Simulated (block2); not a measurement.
**TeF2 (SMILES F[Te]F): DMRG/STO-3G**

Aim: the energy change on altering one bond length of TeF2 at DMRG/STO-3G, from 2 runs. 

Program for the calculation: block2 0.5.4.

7 further runs of the same task are left out: 2 that didn't finish, 5 set aside as unsound or not needed.

## (1) The system as given

The species is TeF2 (3 atoms), meant as a singlet with charge 0. SMILES: `F[Te]F`. The shape comes from GFN2-xTB, which is rough for such elements, and wasn't checked as a minimum.

Bond lengths: Te1–F2 1.957 Å, Te1–F3 1.957 Å. Angles: F2–Te1–F3 90.3°.

## (2) The energy at DMRG/STO-3G

The input, block2_dmrg.py:

```python
import numpy as np
from pyscf import cc, dft, gto, mcscf, mp, scf
from pyblock2._pyscf.ao2mo import integrals as itg
from pyblock2.driver.core import DMRGDriver, SymmetryTypes

geom = """
Te     0.004940    -0.008070    -0.919920
F      1.385420    -0.017500     0.467790
F     -1.390360     0.025580     0.452120
"""
mol = gto.M(
    atom=geom,
    basis="sto-3g",
    verbose=3,
    max_memory=2000,
)
print("basis functions                = %d" % (mol.nao))
mf = scf.RHF(mol)
mf.conv_tol = 1e-10
mf.max_cycle = 200
mf.kernel()
if not mf.converged:
    mf = mf.newton().run(mf.mo_coeff, mf.mo_occ)
print(f"reference energy               = {mf.e_tot:.10f}")
# MP2, CCSD and CCSD(T) with the same frozen core
ref = mf
pt = mp.MP2(ref, frozen=20).run()
mycc = cc.CCSD(ref, frozen=20)
mycc.max_cycle = 150
mycc.kernel()
print("MP2 total energy               = %.10f" % (pt.e_tot))
if mycc.converged:
    print("E(CCSD)                        = %.10f" % (mycc.e_tot))
    print("CCSD(T) total energy           = %.10f" % (mycc.e_tot + mycc.ccsd_t()))
    print(f"T1                             = {mycc.get_t1_diagnostic():.4f}")
# a few density functionals on the same geometry and basis
ks = dft.RKS(mol, xc="blyp").set(conv_tol=1e-9, verbose=3).run()
if ks.converged:
    print("E(BLYP)                        = %.8f" % (ks.e_tot))
ks = dft.RKS(mol, xc="lda,vwn5").set(conv_tol=1e-9, verbose=3).run()
if ks.converged:
    print("E(SVWN5)                       = %.8f" % (ks.e_tot))
ks = dft.RKS(mol, xc="pbe").set(conv_tol=1e-9, verbose=3).run()
if ks.converged:
    print("E(PBE)                         = %.8f" % (ks.e_tot))
ks = dft.RKS(mol, xc="pbe0").set(conv_tol=1e-9, verbose=3).run()
if ks.converged:
    print(f"E(PBE0)                        = {ks.e_tot:.8f}")
# rotate to MP2 natural orbitals
occ_no, mo = mcscf.addons.make_natural_orbitals(mp.MP2(mf, frozen=20).run())
mf.mo_coeff = mo
ncas, n_elec, spin, ecore, h1e, g2e, orb_sym = itg.get_rhf_integrals(mf, ncore=20, ncas=17, pg_symm=False, g2e_symm=1)
driver = DMRGDriver(scratch="./tmp", symm_type=SymmetryTypes.SU2, stack_mem=1500 << 20, n_threads=1)
# orbital ordering
idx = driver.orbital_reordering(h1e, g2e, method="fiedler")
print("orbital order:", idx.tolist())
h1e = h1e[np.ix_(idx, idx)]
g2e = g2e[np.ix_(idx, idx, idx, idx)]
orb_sym = np.array(orb_sym)[idx]
driver.initialize_system(n_sites=ncas, n_elec=n_elec, spin=spin, orb_sym=orb_sym)
mpo = driver.get_qc_mpo(h1e=h1e, g2e=g2e, ecore=ecore, iprint=1)
occs = np.array([1.7] * 15 + [0.3] * 2)[idx]
ket = driver.get_random_mps(tag="GS", bond_dim=300, nroots=1, occs=occs)
bond_dims = [300] * 4 + [450] * 4 + [600] * 2
noises = [0.0001] * 4 + [0.0001] * 4 + [1e-05] * 2 + [0]
thrds = [1e-09] * 10
e = driver.dmrg(mpo, ket, n_sweeps=16, tol=1e-06, bond_dims=bond_dims, noises=noises, thrds=thrds, iprint=1)
ms, dws, es = driver.get_dmrg_results()
print("max discarded weight           = %.3e" % (dws[-1]))
print("E(final)                       = %.10f" % (e))
dm1 = driver.get_1pdm(ket)
print("occupation numbers             =", np.round(np.linalg.eigvalsh(dm1)[::-1], 5).tolist())
print("largest bipartite entropy      = %.4f" % (max(driver.get_bipartite_entanglement(ket))))
# FCI check
ci = mcscf.CASCI(mf, 17, (15, 15))
ci.fix_spin_(ss=0)
ci.fcisolver.conv_tol = 1e-10
ci.fcisolver.max_cycle = 200
ci.kernel()
print(f"FCI energy                     = {ci.e_tot:.10f}")
```

Run with:

```console
python block2_dmrg.py
```

Output:

```text
basis functions                = 37
converged SCF energy = -6743.12204222404
reference energy               = -6743.1220422240
E(RMP2) = -6743.1804411181  E_corr = -0.0583988940587937
E(SCS-RMP2) = -6743.18930162652  E_corr = -0.0672594024778312
E(CCSD) = -6743.206530251907  E_corr = -0.08448802786586075
MP2 total energy               = -6743.1804411181
E(CCSD)                        = -6743.2065302519
CCSD(T) correction = -0.00205886588281166
CCSD(T) total energy           = -6743.2085891178
T1                             = 0.0117
converged SCF energy = -6745.75836670339
E(BLYP)                        = -6745.75836670
converged SCF energy = -6738.65088055432
E(SVWN5)                       = -6738.65088055
converged SCF energy = -6745.13689547501
E(PBE)                         = -6745.13689548
converged SCF energy = -6745.50932900775
E(PBE0)                        = -6745.50932901
E(RMP2) = -6743.1804411181  E_corr = -0.0583988940587937
E(SCS-RMP2) = -6743.18930162652  E_corr = -0.0672594024778312
orbital order: [6, 5, 8, 7, 11, 10, 14, 13, 12, 16, 15, 9, 4, 3, 0, 1, 2]
integral symmetrize error =  0.0
integral cutoff error =  0.0
mpo terms =      47002

Build MPO | Nsites =    17 | Nterms =      47002 | Algorithm = FastBIP | Cutoff = 1.00e-20
 Site =     0 /    17 .. Mmpo =    14 DW = 0.00e+00 NNZ =       14 SPT = 0.0000 Tmvc = 0.002 T = 0.005
 Site =     1 /    17 .. Mmpo =    50 DW = 0.00e+00 NNZ =       56 SPT = 0.9200 Tmvc = 0.002 T = 0.006
 Site =     2 /    17 .. Mmpo =    78 DW = 0.00e+00 NNZ =      943 SPT = 0.7582 Tmvc = 0.010 T = 0.017
 Site =     3 /    17 .. Mmpo =   108 DW = 0.00e+00 NNZ =     1087 SPT = 0.8710 Tmvc = 0.003 T = 0.022
 Site =     4 /    17 .. Mmpo =   146 DW = 0.00e+00 NNZ =     1653 SPT = 0.8952 Tmvc = 0.003 T = 0.010
 Site =     5 /    17 .. Mmpo =   192 DW = 0.00e+00 NNZ =     2258 SPT = 0.9194 Tmvc = 0.003 T = 0.011
 Site =     6 /    17 .. Mmpo =   246 DW = 0.00e+00 NNZ =     2888 SPT = 0.9389 Tmvc = 0.003 T = 0.012
 Site =     7 /    17 .. Mmpo =   308 DW = 0.00e+00 NNZ =     3487 SPT = 0.9540 Tmvc = 0.004 T = 0.013
 Site =     8 /    17 .. Mmpo =   308 DW = 0.00e+00 NNZ =    20020 SPT = 0.7890 Tmvc = 0.004 T = 0.024
 Site =     9 /    17 .. Mmpo =   246 DW = 0.00e+00 NNZ =     3493 SPT = 0.9539 Tmvc = 0.002 T = 0.030
 Site =    10 /    17 .. Mmpo =   192 DW = 0.00e+00 NNZ =     2871 SPT = 0.9392 Tmvc = 0.001 T = 0.006
 Site =    11 /    17 .. Mmpo =   146 DW = 0.00e+00 NNZ =     2207 SPT = 0.9213 Tmvc = 0.001 T = 0.004
 Site =    12 /    17 .. Mmpo =   108 DW = 0.00e+00 NNZ =     1646 SPT = 0.8956 Tmvc = 0.001 T = 0.003
 Site =    13 /    17 .. Mmpo =    78 DW = 0.00e+00 NNZ =     1103 SPT = 0.8691 Tmvc = 0.000 T = 0.002
 Site =    14 /    17 .. Mmpo =    50 DW = 0.00e+00 NNZ =      921 SPT = 0.7638 Tmvc = 0.000 T = 0.001
 Site =    15 /    17 .. Mmpo =    14 DW = 0.00e+00 NNZ =       56 SPT = 0.9200 Tmvc = 0.000 T = 0.000
 Site =    16 /    17 .. Mmpo =     1 DW = 0.00e+00 NNZ =       14 SPT = 0.0000 Tmvc = 0.000 T = 0.000
Ttotal =      0.167 Tmvc-total = 0.039 MPO bond dimension =   308 MaxDW = 0.00e+00
NNZ =        44717 SIZE =       454540 SPT = 0.9016

Rank =     0 Ttotal =      0.169 MPO method = FastBipartite bond dimension =     308 NNZ =        44717 SIZE =       454540 SPT = 0.9016

Sweep =    0 | Direction =  forward | Bond dimension =  300 | Noise =  1.00e-04 | Dav threshold =  1.00e-09
Time elapsed =      4.112 | E =   -6743.2069507760 | DW = 3.84478e-20

Sweep =    1 | Direction = backward | Bond dimension =  300 | Noise =  1.00e-04 | Dav threshold =  1.00e-09
Time elapsed =      8.196 | E =   -6743.2098445581 | DE = -2.89e-03 | DW = 4.44067e-20

Sweep =    2 | Direction =  forward | Bond dimension =  300 | Noise =  1.00e-04 | Dav threshold =  1.00e-09
Time elapsed =     12.645 | E =   -6743.2098447234 | DE = -1.65e-07 | DW = 4.27194e-20

Sweep =    3 | Direction = backward | Bond dimension =  300 | Noise =  1.00e-04 | Dav threshold =  1.00e-09
Time elapsed =     16.797 | E =   -6743.2098447234 | DE = -2.84e-14 | DW = 4.97949e-20

Sweep =    4 | Direction =  forward | Bond dimension =  450 | Noise =  1.00e-04 | Dav threshold =  1.00e-09
Time elapsed =     21.005 | E =   -6743.2098447234 | DE = 1.99e-13 | DW = 3.81101e-20

Sweep =    5 | Direction = backward | Bond dimension =  450 | Noise =  1.00e-04 | Dav threshold =  1.00e-09
Time elapsed =     25.080 | E =   -6743.2098447234 | DE = -8.53e-14 | DW = 3.06873e-20

Sweep =    6 | Direction =  forward | Bond dimension =  450 | Noise =  1.00e-04 | Dav threshold =  1.00e-09
Time elapsed =     29.159 | E =   -6743.2098447234 | DE = 0.00e+00 | DW = 3.90623e-20

Sweep =    7 | Direction = backward | Bond dimension =  450 | Noise =  1.00e-04 | Dav threshold =  1.00e-09
Time elapsed =     33.309 | E =   -6743.2098447234 | DE = -8.53e-14 | DW = 3.19857e-20

Sweep =    8 | Direction =  forward | Bond dimension =  600 | Noise =  1.00e-05 | Dav threshold =  1.00e-09
Time elapsed =     37.465 | E =   -6743.2098447234 | DE = -2.84e-14 | DW = 5.18218e-20

Sweep =    9 | Direction = backward | Bond dimension =  600 | Noise =  1.00e-05 | Dav threshold =  1.00e-09
Time elapsed =     41.478 | E =   -6743.2098447234 | DE = 2.84e-14 | DW = 3.27456e-20

Sweep =   10 | Direction =  forward | Bond dimension =  600 | Noise =  0.00e+00 | Dav threshold =  1.00e-07
Time elapsed =     43.863 | E =   -6743.2098447234 | DE = -5.68e-14 | DW = 3.09826e-20

max discarded weight           = 3.098e-20
E(final)                       = -6743.2098447234
occupation numbers             = [2.0, 2.0, 2.0, 1.99999, 1.99999, 1.99972, 1.99954, 1.99946, 1.99938, 1.99648, 1.99623, 1.99201, 1.99106, 1.91993, 1.91613, 0.10084, 0.08924]
largest bipartite entropy      = 0.4745
CASCI E = -6743.20984472400  E(CI) = -211.909292777038  S^2 = 0.0000000
FCI energy                     = -6743.2098447240
```

Run time: 54 s. Hardware: 1 thread of Intel Xeon Platinum 8488C (Sapphire Rapids), shared host; peak memory 0.63 GiB.

[end of part 1 of 2]
